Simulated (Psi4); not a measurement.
# Si4H10 (SMILES [SiH3][SiH]([SiH3])[SiH3]) at BHLYP/6-31G(d) (spherical functions)

What is the vertical ionisation energy of Si4H10 at BHLYP/6-31G* (spherical functions)? 

The calculation is run with Psi4 1.11.

1 further run of the same task is left out (set aside as unsound or not needed). Runs told in other sessions of the task aren't counted.

## 1. Starting point

Si4H10 has 14 atoms, charge 0, and is taken as a singlet. As SMILES, `[SiH3][SiH]([SiH3])[SiH3]`. Geometry: relaxed at PBE0-D4/def2-TZVP.

Bond lengths: Si1–Si2 2.337 Å, Si2–Si3 2.337 Å, Si2–Si4 2.337 Å, Si1–H5 1.488 Å, Si1–H6 1.488 Å, Si1–H7 1.488 Å, Si2–H8 1.492 Å, Si3–H9 1.488 Å, Si3–H10 1.488 Å, Si3–H11 1.488 Å, Si4–H12 1.488 Å, Si4–H13 1.488 Å, Si4–H14 1.488 Å. Some angles: Si1–Si2–Si3 109.6°, Si1–Si2–Si4 109.6°, Si3–Si2–Si4 109.6°, Si1–Si2–H8 109.3°, Si3–Si2–H8 109.3°, Si4–Si2–H8 109.3°, Si2–Si1–H5 110.8°, Si2–Si1–H6 110.8°, Si2–Si1–H7 109.2°, Si2–Si3–H9 109.2°.

## 2. Energy and forces at BHLYP/6-31G(d) (spherical functions)

Input file calc.dat:

```
memory 2200 MB

molecule {
  0 1
  Si
  Si 1 2.337303
  Si 2 2.337298 1 109.62419
  Si 2 2.337299 3 109.62261 1 120.3715
  H 1 1.487766 2 110.7972 3 179.9819
  H 1 1.487761 5 108.76795 2 -122.01748
  H 1 1.487903 6 108.62146 5 118.06051
  H 2 1.492447 3 109.31445 4 119.8178
  H 3 1.487891 2 109.17894 8 -179.98943
  H 3 1.487765 9 108.62252 2 120.92584
  H 3 1.487765 10 108.76803 9 -118.06135
  H 4 1.487763 2 110.79433 8 -60.36219
  H 4 1.487888 12 108.62368 2 119.91371
  H 4 1.487762 12 108.76732 13 118.06037
  symmetry c1
  no_reorient
  no_com
}

set {
  puream true
  e_convergence 1e-09
  d_convergence 1e-08
  scf_type pk
  dft_radial_points 99
  dft_spherical_points 590
}

e_tot, wfn = gradient("bhhlyp/6-31G*", return_wfn=True)
oeprop(wfn, "MAYER_INDICES", "WIBERG_LOWDIN_INDICES", "LOWDIN_CHARGES", title="BHHLYP")
```

Run with:

```bash
$ psi4 -n 1 calc.dat calc.out
```

calc.out:

```text
[...]
  Running in c1 symmetry.
[...]
  Nuclear repulsion =  328.836277362525720
[...]
  Multiplicity = 1
[...]
  Nalpha       = 33
  Nbeta        = 33
[...]
    Number of basis functions: 92
[...]
   @RKS iter   1: -1163.83236117931210   -7.89430e-01   2.44361e-03 ADIIS/DIIS
[...]
   @RKS iter   9: -1163.88327703021855   -2.36469e-11   3.59544e-09 DIIS
[...]
  @RKS Final Energy: -1163.88327703021855
   => Energetics <=
    Nuclear Repulsion Energy =            328.8362773625257205
    One-Electron Energy =               -2266.7713450923424716
    Two-Electron Energy =                 818.9876096278496789
    DFT Exchange-Correlation Energy =     -44.9358189282515568
    Empirical Dispersion Energy =           0.0000000000000000
    VV10 Nonlocal Energy =                  0.0000000000000000
    Total Energy =                      -1163.8832770302185509
[...]
 Multipole Moments:
 ------------------------------------------------------------------------------------
     Multipole            Electronic (a.u.)      Nuclear  (a.u.)        Total (a.u.)
 ------------------------------------------------------------------------------------
 L = 1.  Multiply by 2.5417464519 to convert [e a0] to [Debye]
 Dipole X            :          0.9569997           -0.9085062            0.0484934
 Dipole Y            :          0.5485817           -0.5207552            0.0278265
 Dipole Z            :          0.3867080           -0.3670962            0.0196118
 Magnitude           :                                                    0.0592499
[...]
  -Total Gradient:
     Atom            X                  Y                   Z
    ------   -----------------  -----------------  -----------------
       1       -0.000593513732    -0.000340811260     0.004100861048
       2       -0.002728991581    -0.001564433004    -0.001099482609
       3       -0.000595615864     0.003748036845    -0.001698177206
       4        0.002929167426    -0.002406341086    -0.001703241980
       5        0.000041511982     0.003412205053    -0.000790156848
       6        0.002948362607    -0.001712971883    -0.000787210820
       7       -0.002959632033    -0.001679863493    -0.000647937710
       8        0.002706740522     0.001549459693     0.001094092218
       9       -0.002950445820    -0.001174202156    -0.001375245203
      10        0.000027146347     0.000402170664     0.003478804035
      11        0.002957459573    -0.001314590467    -0.001337760135
      12        0.000363825895    -0.000178031127     0.003477123903
[...]
```

It took 23 s on 1 thread of Intel Xeon 6975P-C (Granite Rapids), shared host; peak memory 1.2 GiB.

## 3. The doublet cation: a single-point energy at UBHLYP/6-31G(d) (spherical functions)

Input file h10si4.dat:

```
memory 2.2 GB

molecule mol {
  1 2
  Si    -2.99823947     0.84994212    -2.77453369
  Si    -0.82713312    -0.06296567     0.96198398
  Si     2.12405216     3.12020239     1.77840236
  Si     1.24729483    -3.94181752     0.56215573
  H     -4.89212299    -1.14882120    -3.34243419
  H     -4.32276741     3.32227081    -2.58081787
  H     -1.16339099     0.97859467    -4.90117478
  H     -2.66360677    -0.20250305     3.09788473
  H      3.95143622     3.25467530    -0.35426696
  H      3.54382230     2.58221626     4.14466072
  H      0.85534674     5.61624715     2.03238155
  H      2.65417703    -4.56841291     2.91426004
  H      3.07789143    -3.79485352    -1.56692311
  H     -0.58675996    -6.00475594     0.02844038
  units bohr
  symmetry c1
}

set {
  basis                6-31G*
  reference            uks
  puream               true
  e_convergence        1e-09
  d_convergence        1e-08
  scf_type             pk
  dft_radial_points    99
  dft_spherical_points 590
  maxiter              100
}

result, w = energy("bhhlyp", return_wfn=True)
oeprop(w, "WIBERG_LOWDIN_INDICES", "MAYER_INDICES", "DIPOLE")
```

Run with:

```bash
$ psi4 h10si4.dat h10si4.out -n 1
```

h10si4.out:

```text
[...]
  Running in c1 symmetry.
[...]
  Nuclear repulsion =  328.836297863408276
[...]
  Multiplicity = 2
[...]
  Nalpha       = 33
  Nbeta        = 32
[...]
    Number of basis functions: 92
[...]
   @UKS iter   1: -1163.49707636812786   -4.54145e-01   1.57299e-03 DIIS/ADIIS
[...]
   @UKS iter  33: -1163.52344349859004    2.04636e-12   4.93001e-09 DIIS
[...]
   @S^2 Observed:                7.587167263E-01
[...]
    Orbital Energies [Eh]
    ---------------------
    Alpha Occupied:
       1A    -67.351733     2A    -67.343271     3A    -67.304701
       4A    -67.304624     5A     -5.826658     6A     -5.820861
       7A     -5.780395     8A     -5.780319     9A     -4.093931
      10A     -4.088803    11A     -4.086566    12A     -4.086533
      13A     -4.080457    14A     -4.080182    15A     -4.044338
      16A     -4.044256    17A     -4.041769    18A     -4.041695
      19A     -4.041620    20A     -4.041547    21A     -0.883125
      22A     -0.810334    23A     -0.785040    24A     -0.726857
      25A     -0.617448    26A     -0.611462    27A     -0.594089
      28A     -0.582467    29A     -0.575639    30A     -0.566984
      31A     -0.562793    32A     -0.546881    33A     -0.519249
[...]
  @UKS Final Energy: -1163.52344349859004
   => Energetics <=
    Nuclear Repulsion Energy =            328.8362978634082765
    One-Electron Energy =               -2254.0745162617713504
    Two-Electron Energy =                 806.4882227281115092
    DFT Exchange-Correlation Energy =     -44.7734478283385116
    Empirical Dispersion Energy =           0.0000000000000000
    VV10 Nonlocal Energy =                  0.0000000000000000
    Total Energy =                      -1163.5234434985902681
  UHF NO Occupations:
  HONO-2 :   31  A 1.9991020
  HONO-1 :   32  A 1.9975287
[...]
 Multipole Moments:
 ------------------------------------------------------------------------------------
     Multipole            Electronic (a.u.)      Nuclear  (a.u.)        Total (a.u.)
 ------------------------------------------------------------------------------------
 L = 1.  Multiply by 2.5417464519 to convert [e a0] to [Debye]
 Dipole X            :         -1.2518610            0.7225915           -0.5292695
 Dipole Y            :          0.0563726            0.0551368            0.1115094
 Dipole Z            :          0.5786429           -0.8403281           -0.2616852
 Magnitude           :                                                    0.6008658
[...]
```

Wall time 66 s (1 thread of Intel Xeon 6975P-C (Granite Rapids), shared host); peak memory 1.2 GiB.

## 4. What came out

Level: BHLYP/6-31G* (spherical functions).

| quantity | value |
| --- | --- |
| singlet Si4H10: total energy | -1163.88328 Eh |
| singlet Si4H10: dipole moment | 0.15 D |
| singlet Si4H10: HOMO energy | -8.91 eV |
| singlet Si4H10: LUMO energy | 0.98 eV |
| singlet Si4H10: HOMO–LUMO gap | 9.90 eV |
| singlet Si4H10: largest force on an atom | 0.214 eV/Å |
| doublet cation: total energy | -1163.52344 Eh |
| doublet cation: HOMO energy (highest over α and β) | -13.77 eV |
| doublet cation: LUMO energy (lowest over α and β) | -10.67 eV |
| doublet cation: ⟨S²⟩ | 0.759 |
| vertical ionisation energy (to the doublet cation) | 9.792 eV |

The vertical ionisation energy comes to 9.79 eV (226 kcal/mol). The negative HOMO energy of the first species, 8.91 eV, lies 0.88 eV below that difference. 
